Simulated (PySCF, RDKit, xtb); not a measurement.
# Solving C2H5Sn−, step by step, part 2 of 4

Only the formula C2H5Sn− is given (charge -1). Aim: find the structure of lowest free energy at 298.15 K, then its properties.

xtb, the unnamed code and PySCF; isolated molecules. Earlier steps stand in the parts before.

**5. A second relaxation of flagged starts**

The search flagged some starts as rearranged, broken or without a Lewis structure after GFN2-xTB; these are relaxed at r2SCAN-D4/def2-SVPD instead (label ending in r). The first, c506ar:

Input file run.py:

```python
from pyscf import gto, dft
from pyscf.geomopt.geometric_solver import kernel as optimise

molecule = gto.M(
    atom='''
C       -0.539233       0.549488       2.035635
C        0.256173       0.951700       0.992464
Sn       1.301421      -0.475269      -0.163643
H       -1.024376       1.287225       2.591718
H        0.413161       2.028526       0.739318
H        0.967941      -2.086150       0.453678
H        2.975606      -0.222180      -0.075245
H        0.751786      -0.380453      -1.831100
''',
    ecp={'Sn': 'def2-svp'},
    verbose=3,
    max_memory=3720,
    basis='def2-svpd',
    charge=-1,
)

mf = dft.RKS(molecule, xc='r2scan')
mf = mf.density_fit(auxbasis='def2-universal-jkfit')
mf.max_cycle = 100
mf.conv_tol = 1e-09
mf.grids.level = 3
mf.disp = 'd4'
converged, mol_eq = optimise(mf, maxsteps=120, convergence_set='GAU')
print('converged:', converged)
print(mol_eq.tostring())

mf.reset(mol_eq)
molecule = mol_eq
mf.kernel()
if not mf.converged:
    mf = mf.newton().run(mf.mo_coeff, mf.mo_occ)
etot = mf.e_tot
print('Final energy', etot)
```

On the command line:

```console
OMP_NUM_THREADS=2 python run.py
```

What it wrote:

```text
#|     Arguments passed to driver run_optimizer():      |#
convergence_set           GAU
maxiter                   120
----------------------------------------------------------
Custom engine selected.
Bonds will be generated from interatomic distances less than 1.20 times sum of covalent radii
24 internal coordinates being used (instead of 24 Cartesians)
Internal coordinate system (atoms numbered from 1):
Distance 1-2
Distance 1-4
Distance 2-3
Distance 2-5
Distance 3-6
Distance 3-7
Distance 3-8
Angle 2-1-4
Angle 1-2-5
Angle 3-2-5
Angle 2-3-6
Angle 2-3-7
Angle 2-3-8
Angle 6-3-7
Angle 6-3-8
Angle 7-3-8
Out-of-Plane 2-1-3-5
Dihedral 4-1-2-3
Dihedral 4-1-2-5
Dihedral 1-2-3-6
Dihedral 1-2-3-7
Dihedral 1-2-3-8
Dihedral 5-2-3-6
Dihedral 5-2-3-7
Dihedral 5-2-3-8
Translation-X 1-8
Translation-Y 1-8
Translation-Z 1-8
Rotation-A 1-8
Rotation-B 1-8
Rotation-C 1-8
> ===== Optimization Info: ====
> Job type: Energy minimization
> Maximum number of optimization cycles: 120
> Initial / maximum trust radius (Angstrom): 0.100 / 0.300
> Convergence Criteria:
> Will converge when all 5 criteria are reached:
>  |Delta-E| < 1.00e-06
>  RMS-Grad  < 3.00e-04
>  Max-Grad  < 4.50e-04
>  RMS-Disp  < 1.20e-03
>  Max-Disp  < 1.80e-03
> === End Optimization Info ===

Geometry optimization cycle 1
Cartesian coordinates (Angstrom)
 Atom        New coordinates             dX        dY        dZ
   C  -0.539233   0.549488   2.035635    0.000000  0.000000  0.000000
   C   0.256173   0.951700   0.992464    0.000000  0.000000  0.000000
  Sn   1.301421  -0.475269  -0.163643    0.000000  0.000000  0.000000
   H  -1.024376   1.287225   2.591718    0.000000  0.000000  0.000000
   H   0.413161   2.028526   0.739318    0.000000  0.000000 -0.000000
   H   0.967941  -2.086150   0.453678   -0.000000  0.000000 -0.000000
   H   2.975606  -0.222180  -0.075245    0.000000  0.000000  0.000000
   H   0.751786  -0.380453  -1.831100    0.000000  0.000000  0.000000

WARN: Mole.unit (angstrom) is changed to Bohr

converged SCF energy = -293.369645106006
--------------- DFRKS_Scanner gradients ---------------
         x                y                z
0 C    -0.0366117516     0.0468999190     0.0435434818
1 C     0.0242429192    -0.0070452780    -0.0333163589
2 Sn     0.0210517655     0.0044070338    -0.0070963211
3 H     0.0190672818    -0.0428345365    -0.0208200412
4 H    -0.0036779680    -0.0002327845     0.0058187797
5 H    -0.0029226476    -0.0053605715     0.0053417064
6 H    -0.0151752675     0.0006371926     0.0049373335
7 H    -0.0059486042     0.0034926350     0.0016155171
----------------------------------------------
cycle 1: E = -293.369645106  dE = -293.37  norm(grad) = 0.103666
Step    0 : Gradient = 3.665e-02/7.373e-02 (rms/max) Energy = -293.3696451060
Hessian Eigenvalues: 2.30000e-02 2.30000e-02 2.54965e-02 ... 3.18423e-01 4.07937e-01 5.05755e-01

Geometry optimization cycle 2
Cartesian coordinates (Angstrom)
 Atom        New coordinates             dX        dY        dZ
   C  -0.543958   0.507345   2.043834   -0.004725 -0.042143  0.008199
   C   0.217891   0.977535   1.040568   -0.038282  0.025835  0.048104
  Sn   1.268542  -0.465490  -0.143459   -0.032879  0.009779  0.020184
   H  -1.026012   1.342491   2.590880   -0.001636  0.055266 -0.000838
   H   0.377318   2.053763   0.771786   -0.035843  0.025237  0.032468
   H   0.973538  -2.061544   0.410020    0.005597  0.024606 -0.043658
   H   3.025920  -0.262643  -0.136138    0.050314 -0.040463 -0.060893
   H   0.807062  -0.435490  -1.836705    0.055276 -0.055037 -0.005605
converged SCF energy = -293.379256523014
--------------- DFRKS_Scanner gradients ---------------
         x                y                z
0 C    -0.0000887573     0.0092290367    -0.0005190505
1 C     0.0003897159    -0.0061296091    -0.0020902171
2 Sn     0.0005871897    -0.0073760924    -0.0025750526
3 H     0.0026725460    -0.0061371289    -0.0024094726
4 H    -0.0015768894     0.0034392156     0.0022224308
5 H    -0.0003362269     0.0031641314     0.0001979495
6 H     0.0012857413     0.0018147155     0.0029210144
7 H    -0.0028484142     0.0018430050     0.0021852384
----------------------------------------------
cycle 2: E = -293.379256523  dE = -0.00961142  norm(grad) = 0.0172836
Step    1 : Displace = 6.171e-02/8.868e-02 (rms/max) Trust = 1.000e-01 (=) Grad = 6.111e-03/9.244e-03 (rms/max) E (change) = -293.3792565230 (-9.611e-03) Quality = 1.117
Hessian Eigenvalues: 2.29960e-02 2.30070e-02 2.54314e-02 ... 3.18919e-01 3.93267e-01 5.34281e-01

Geometry optimization cycle 3
Cartesian coordinates (Angstrom)
 Atom        New coordinates             dX        dY        dZ
   C  -0.572659   0.521278   2.088182   -0.028700  0.013933  0.044348
   C   0.202184   0.973002   1.082100   -0.015707 -0.004533  0.041532
  Sn   1.263536  -0.450856  -0.138121   -0.005006  0.014634  0.005338
   H  -1.053087   1.402610   2.596736   -0.027074  0.060118  0.005855
   H   0.374956   2.034463   0.783775   -0.002362 -0.019300  0.011988
   H   0.999102  -2.079861   0.380496    0.025564 -0.018318 -0.029523
   H   3.021357  -0.276831  -0.191534   -0.004563 -0.014189 -0.055396
   H   0.856330  -0.452476  -1.854411    0.049267 -0.016986 -0.017706
converged SCF energy = -293.380384212637
--------------- DFRKS_Scanner gradients ---------------
         x                y                z
0 C     0.0010143919     0.0002744119     0.0000217781
1 C     0.0008799243    -0.0033835438    -0.0013693251
2 Sn     0.0005991769    -0.0012942848    -0.0016633257
3 H    -0.0012596860     0.0014327743     0.0005080113
4 H    -0.0006584906     0.0014429428     0.0012383505
5 H    -0.0003719771     0.0004152648     0.0005564769
6 H     0.0008702441     0.0005266264     0.0008926809
7 H    -0.0009678052     0.0004180443    -0.0002846845
----------------------------------------------
cycle 3: E = -293.380384213  dE = -0.00112769  norm(grad) = 0.00562092
Step    2 : Displace = 4.781e-02/6.372e-02 (rms/max) Trust = 1.414e-01 (+) Grad = 1.987e-03/3.755e-03 (rms/max) E (change) = -293.3803842126 (-1.128e-03) Quality = 1.120
Hessian Eigenvalues: 2.29987e-02 2.33229e-02 2.54598e-02 ... 3.17934e-01 4.15166e-01 5.35352e-01

Geometry optimization cycle 4
Cartesian coordinates (Angstrom)
 Atom        New coordinates             dX        dY        dZ
   C  -0.575122   0.514039   2.076789   -0.002464 -0.007240 -0.011393
   C   0.195200   1.000500   1.083052   -0.006984  0.027498  0.000952
  Sn   1.253729  -0.437253  -0.126363   -0.009806  0.013603  0.011758
   H  -1.047333   1.383811   2.614439    0.005754 -0.018799  0.017703
   H   0.373844   2.055705   0.776213   -0.001112  0.021242 -0.007561
   H   0.991903  -2.072594   0.385671   -0.007198  0.007267  0.005174
   H   3.008353  -0.288734  -0.203365   -0.013004 -0.011902 -0.011831
   H   0.879076  -0.464673  -1.848172    0.022747 -0.012197  0.006239
converged SCF energy = -293.380478951714
--------------- DFRKS_Scanner gradients ---------------
         x                y                z
0 C     0.0003339603    -0.0035732322    -0.0012936304
1 C     0.0000463435     0.0021305173     0.0001457128
2 Sn     0.0003139385     0.0003188736     0.0000843726
3 H    -0.0000085089     0.0016910579     0.0007568133
4 H    -0.0000030396    -0.0000430991    -0.0005057755
5 H    -0.0001185417    -0.0008128421     0.0002072461
6 H    -0.0005987692    -0.0000183794    -0.0000932668
7 H     0.0001400895     0.0001504623     0.0005969459
----------------------------------------------
cycle 4: E = -293.380478952  dE = -9.47391e-05  norm(grad) = 0.00494944
Step    3 : Displace = 2.186e-02/2.878e-02 (rms/max) Trust = 2.000e-01 (+) Grad = 1.750e-03/3.815e-03 (rms/max) E (change) = -293.3804789517 (-9.474e-05) Quality = 0.504
Hessian Eigenvalues: 2.29940e-02 2.46333e-02 2.54567e-02 ... 3.17449e-01 4.00642e-01 5.35687e-01

Geometry optimization cycle 5
Cartesian coordinates (Angstrom)
 Atom        New coordinates             dX        dY        dZ
   C  -0.580656   0.525059   2.088635   -0.005533  0.011021  0.011846
   C   0.193555   0.991969   1.089109   -0.001645 -0.008531  0.006057
  Sn   1.254255  -0.439197  -0.127524    0.000526 -0.001944 -0.001161
   H  -1.055192   1.398952   2.612471   -0.007859  0.015141 -0.001967
   H   0.375393   2.045623   0.779205    0.001549 -0.010082  0.002991
   H   0.998236  -2.073064   0.378110    0.006333 -0.000470 -0.007561
   H   3.010383  -0.285547  -0.204638    0.002030  0.003186 -0.001272
   H   0.876708  -0.462648  -1.850347   -0.002368  0.002025 -0.002175
converged SCF energy = -293.380530585857
--------------- DFRKS_Scanner gradients ---------------
         x                y                z
0 C    -0.0000097576    -0.0010879679     0.0000077242
1 C     0.0004292156     0.0002442393    -0.0004448737
2 Sn     0.0000381652    -0.0002432167     0.0000277019
3 H    -0.0002995575     0.0007883816     0.0003747920
4 H    -0.0000782648    -0.0001957750     0.0000132542
5 H     0.0000219362     0.0003916790    -0.0000729042
6 H    -0.0000548159    -0.0000482715    -0.0000522529
7 H     0.0000587882    -0.0000118081     0.0000440633
----------------------------------------------
cycle 5: E = -293.380530586  dE = -5.16341e-05  norm(grad) = 0.00166018
Step    4 : Displace = 1.072e-02/1.548e-02 (rms/max) Trust = 2.000e-01 (=) Grad = 5.870e-04/1.088e-03 (rms/max) E (change) = -293.3805305859 (-5.163e-05) Quality = 0.983
Hessian Eigenvalues: 2.29839e-02 2.40806e-02 2.54725e-02 ... 3.21322e-01 3.99192e-01 5.46298e-01

Geometry optimization cycle 6
Cartesian coordinates (Angstrom)
 Atom        New coordinates             dX        dY        dZ
   C  -0.581141   0.528897   2.089775   -0.000485  0.003837  0.001140
   C   0.192681   0.994573   1.090258   -0.000874  0.002603  0.001149
  Sn   1.252745  -0.437958  -0.126224   -0.001510  0.001239  0.001300
   H  -1.057522   1.400425   2.612695   -0.002330  0.001472  0.000223
   H   0.375507   2.048440   0.780420    0.000114  0.002818  0.001215
   H   0.997367  -2.074085   0.379367   -0.000870 -0.001021  0.001257
   H   3.009364  -0.283285  -0.202628   -0.001019  0.002262  0.002010
   H   0.874097  -0.461144  -1.849336   -0.002611  0.001504  0.001011
converged SCF energy = -293.380533860347
--------------- DFRKS_Scanner gradients ---------------
         x                y                z
0 C     0.0001109616    -0.0002338349     0.0000616401
1 C     0.0001548419    -0.0000445395    -0.0001889756
2 Sn     0.0000098284     0.0000440473    -0.0000669412
3 H    -0.0001332509     0.0001689132     0.0000243360
4 H    -0.0000467753    -0.0000209091     0.0000807809
5 H    -0.0000304740    -0.0000706046     0.0000517155
6 H     0.0000314774    -0.0000042140    -0.0000056449
7 H     0.0000094020    -0.0000009518    -0.0000592031
----------------------------------------------
cycle 6: E = -293.38053386  dE = -3.27449e-06  norm(grad) = 0.000456326
Step    5 : Displace = 1.588e-03/2.865e-03 (rms/max) Trust = 2.828e-01 (+) Grad = 1.613e-04/2.661e-04 (rms/max) E (change) = -293.3805338603 (-3.274e-06) Quality = 0.839
Hessian Eigenvalues: 2.25078e-02 2.49930e-02 2.72235e-02 ... 3.21053e-01 3.69477e-01 5.39223e-01

Geometry optimization cycle 7
Cartesian coordinates (Angstrom)
 Atom        New coordinates             dX        dY        dZ
   C  -0.584758   0.533940   2.091124   -0.003616  0.005043  0.001349
   C   0.189774   0.997929   1.091898   -0.002907  0.003356  0.001640
  Sn   1.250328  -0.435641  -0.123879   -0.002417  0.002317  0.002345
   H  -1.058421   1.404653   2.615815   -0.000899  0.004229  0.003120
   H   0.374813   2.051330   0.781272   -0.000694  0.002890  0.000852
   H   0.996247  -2.072611   0.380199   -0.001120  0.001474  0.000832
   H   3.007105  -0.280789  -0.200034   -0.002259  0.002496  0.002594
   H   0.872646  -0.459430  -1.847239   -0.001451  0.001715  0.002097
converged SCF energy = -293.380533962531
--------------- DFRKS_Scanner gradients ---------------
         x                y                z
0 C    -0.0000675498     0.0002822514     0.0000106332
1 C    -0.0000064366    -0.0001688023     0.0000166230
2 Sn     0.0000311976     0.0000643413    -0.0000133664
3 H     0.0001236045    -0.0002253878    -0.0000684270
4 H    -0.0000488179     0.0000185813     0.0000080086
5 H    -0.0000088300    -0.0000980318     0.0000131421
6 H     0.0000694438    -0.0000248637    -0.0000287861
7 H     0.0000125136    -0.0000108446    -0.0000400332
----------------------------------------------
cycle 7: E = -293.380533963  dE = -1.02184e-07  norm(grad) = 0.000458263
Step    6 : Displace = 1.514e-03/2.517e-03 (rms/max) Trust = 3.000e-01 (+) Grad = 1.620e-04/2.904e-04 (rms/max) E (change) = -293.3805339625 (-1.022e-07) Quality = 0.060
Hessian Eigenvalues: 1.28137e-02 2.39758e-02 2.55786e-02 ... 3.20969e-01 4.26952e-01 5.46813e-01

Geometry optimization cycle 8
Cartesian coordinates (Angstrom)
 Atom        New coordinates             dX        dY        dZ
   C  -0.586728   0.537708   2.092711   -0.001971  0.003769  0.001587
   C   0.188107   1.001470   1.093774   -0.001668  0.003541  0.001876
  Sn   1.247969  -0.433214  -0.121595   -0.002360  0.002427  0.002284
   H  -1.060710   1.408158   2.617148   -0.002289  0.003505  0.001334
   H   0.374538   2.054441   0.782432   -0.000275  0.003111  0.001161
   H   0.994644  -2.070194   0.381863   -0.001603  0.002416  0.001665
   H   3.004566  -0.278491  -0.197913   -0.002540  0.002298  0.002121
   H   0.870578  -0.457730  -1.844950   -0.002068  0.001700  0.002289
converged SCF energy = -293.380533819505
--------------- DFRKS_Scanner gradients ---------------
         x                y                z
0 C    -0.0000136855     0.0003241422     0.0000139417
1 C    -0.0001061471    -0.0000893774     0.0001266411
2 Sn     0.0000066740     0.0000027923     0.0000168502
3 H     0.0001376087    -0.0003136304    -0.0001348460
4 H     0.0000151614     0.0000091163    -0.0000425957
5 H     0.0000244138    -0.0000409991    -0.0000348448
6 H     0.0000130627    -0.0000310181    -0.0000243082
7 H     0.0000278271    -0.0000242137    -0.0000225611
----------------------------------------------
cycle 8: E = -293.38053382  dE = 1.43026e-07  norm(grad) = 0.000534579
Step    7 : Displace = 7.456e-04/1.145e-03 (rms/max) Trust = 7.569e-04 (-) Grad = 1.890e-04/3.681e-04 (rms/max) E (change) = -293.3805338195 (+1.430e-07) Quality = -0.111
Hessian Eigenvalues: 1.28137e-02 2.39758e-02 2.55786e-02 ... 3.20969e-01 4.26952e-01 5.46813e-01
Converged! =D

converged: True
C          -0.58672842        0.53770832        2.09271063
C           0.18810660        1.00147008        1.09377371
Sn          1.24796857       -0.43321381       -0.12159524
H          -1.06071015        1.40815807        2.61714844
H           0.37453764        2.05444100        0.78243237
H           0.99464373       -2.07019437        0.38186327
H           3.00456557       -0.27849082       -0.19791325
H           0.87057834       -0.45773000       -1.84495013
converged SCF energy = -293.380533819493
Final energy -293.38053381949317
```

Run time: 1.7 min. Hardware: 2 threads of Intel Xeon Platinum 8259CL at 2.50GHz (Skylake/Cascade Lake), shared host; peak memory 1 GiB.

Energies at r2SCAN-D4/def2-SVPD after that relaxation, from the lowest structure of the screen (which was not relaxed at this level):

| label | SMILES | spin | energy (kcal/mol) |
| --- | --- | --- | --- |
| c506ar | [CH-]=[CH][SnH3] | singlet | 56.8 |

(Part 2 of 4 ends here.)
